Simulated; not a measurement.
**Na4H: what a guessed cell relaxes into**

Where does this trial cell of Na4H go when cell and atoms are let free?

Method: DFT PBE, scalar-relativistic, plane waves, PAW.

**1. The system as given**

It takes space group P4/nmm (No. 129, tetragonal). Conventional cell: a = 4.537 Å, b = 4.537 Å, c = 9.495 Å, α = 90.00°, β = 90.00°, γ = 90.00°. Na (site symmetry -4m2) is surrounded by 4 H at 2.78 Å and 2 Na at 2.89 Å. Around Na (site symmetry 4mm) lie 12 Na at 2.82 to 3.23 Å and 1 H at 2.96 Å. Na (site symmetry 2mm) has 2 H at 2.61 Å and 3 Na at 2.82 to 2.89 Å in its first shell of neighbours. H (site symmetry 4mm) has 9 Na at 2.61 to 2.96 Å in its first shell of neighbours.

Structure file:

```
Na H
1.0
     4.53737    0.00000    0.00000
     0.00000    4.53737    0.00000
     0.00000    0.00000    9.49495
Na H
8 2
Direct
  0.00000 0.00000 0.00000
  0.50000 0.50000 0.00000
  0.00000 0.50000 0.48100
  0.50000 0.00000 0.51900
  0.00000 0.00000 0.30400
  0.50000 0.50000 0.30400
  0.50000 0.50000 0.69600
  0.00000 0.00000 0.69600
  0.00000 0.50000 0.16900
  0.50000 0.00000 0.83100
```

A structure generator made this guess: species swapped into a database cell of Be4B (P4/nmm, No. 129), with Na on the Be sites and H on the B sites. Lengths come from tabulated atomic sizes and are only a guess.

**2. The guess as it stands, on a coarse mesh**

input.yaml reads:

```yaml
crystal:
  lattice:
    - [4.53737402, 0.0, 0.0]
    - [0.0, 4.53737402, 0.0]
    - [0.0, 0.0, 9.49495047]
  atoms:
    - { symbol: Na, position: [0.0, 0.0, 0.0] }
    - { symbol: Na, position: [0.5, 0.5, 0.0] }
    - { symbol: Na, position: [0.0, 0.5, 0.48100001] }
    - { symbol: Na, position: [0.5, 0.0, 0.51899999] }
    - { symbol: Na, position: [0.0, 0.0, 0.30399999] }
    - { symbol: Na, position: [0.5, 0.5, 0.30399999] }
    - { symbol: Na, position: [0.5, 0.5, 0.69600001] }
    - { symbol: Na, position: [0.0, 0.0, 0.69600001] }
    - { symbol: H, position: [0.0, 0.5, 0.169] }
    - { symbol: H, position: [0.5, 0.0, 0.831] }
basis:
  ecutwfc: 420
kpoints:
  mp_grid: { grid: [4, 4, 2] }
hamiltonian:
  xc: pbe
scf:
  occupations: { method: gaussian, width: 0.1 }
  lower_state_search: "off"
output:
  forces: true
  stress: true
  eigenvalues: true
```

Command:

```
$ dft run input.yaml --threads 1 --pin off --max-ram 2560MiB --backend cpu --events-out ev --progress --plain --runs-dir out
```

The program printed, cut to the lines that bear on the results:

```text
Warning: RAYON_NUM_THREADS=1 ignored (pool sized by the plan → 1); use --threads N
[...]
Pseudopotentials: kind: paw
Pseudopotential: Na, paw, valence charge 9, recommended cutoff 420 eV (normal), Na.paw
Pseudopotential: H, paw, valence charge 1, recommended cutoff 420 eV (normal), H.paw
Functional definition: PBE
[...]
Crystal: 10 atoms, lattice volume = 195.480 Å³
Basis set: ecut = 420 eV, 3807 PW (Γ), exchange–correlation on 64×64×128 points (8 copies of the dense FFT grid, shifted against one another)
Bands: 47, of which v1, the nominal top of the filled ones, is band 37 counted from 1 (36 counted from 0)
Symmetry: 16 space group operations
Space group: P4/nmm (ITA 129), of the structure as read, at distance tolerance 5.8e-5 Å
[...]
Entropy (-TS):   -0.031788 eV (-3.179 meV/atom)
Fermi energy:    4.213494 eV
[...]
--- Forces (eV/Å), atoms counted from 1 ---
  atom   1  Na     0.00000000     0.00000000     0.00000000
  atom   2  Na     0.00000000     0.00000000     0.00000000
  atom   3  Na     0.00000000     0.00000000     0.20365224
  atom   4  Na     0.00000000     0.00000000    -0.20365224
  atom   5  Na     0.00000000     0.00000000    -0.84358269
  atom   6  Na    -0.00000000     0.00000000    -0.84358269
  atom   7  Na     0.00000000     0.00000000     0.84358269
  atom   8  Na     0.00000000     0.00000000     0.84358269
[...]
--- Stress (GPa, compression-positive) ---
        6.462791       0.000000       0.000000
        0.000000       6.462791       0.000000
        0.000000       0.000000       8.556783
  P = ⅓ Tr σ = 7.1608 GPa (71.608 kbar)
--- Band table (eV; the first three rows and the last of 12) ---
[...]
```

It took 4.6 s on 1 thread of AMD EPYC 7B13 (Zen 3), shared host; peak memory 0.47 GiB.

Read-out: pressure 7.2 GPa, largest force 0.84 eV/Å, gap on this mesh none (metal). A guess like this is first relaxed loosely on the coarse mesh.

(Part 1 of 4 ends here.)
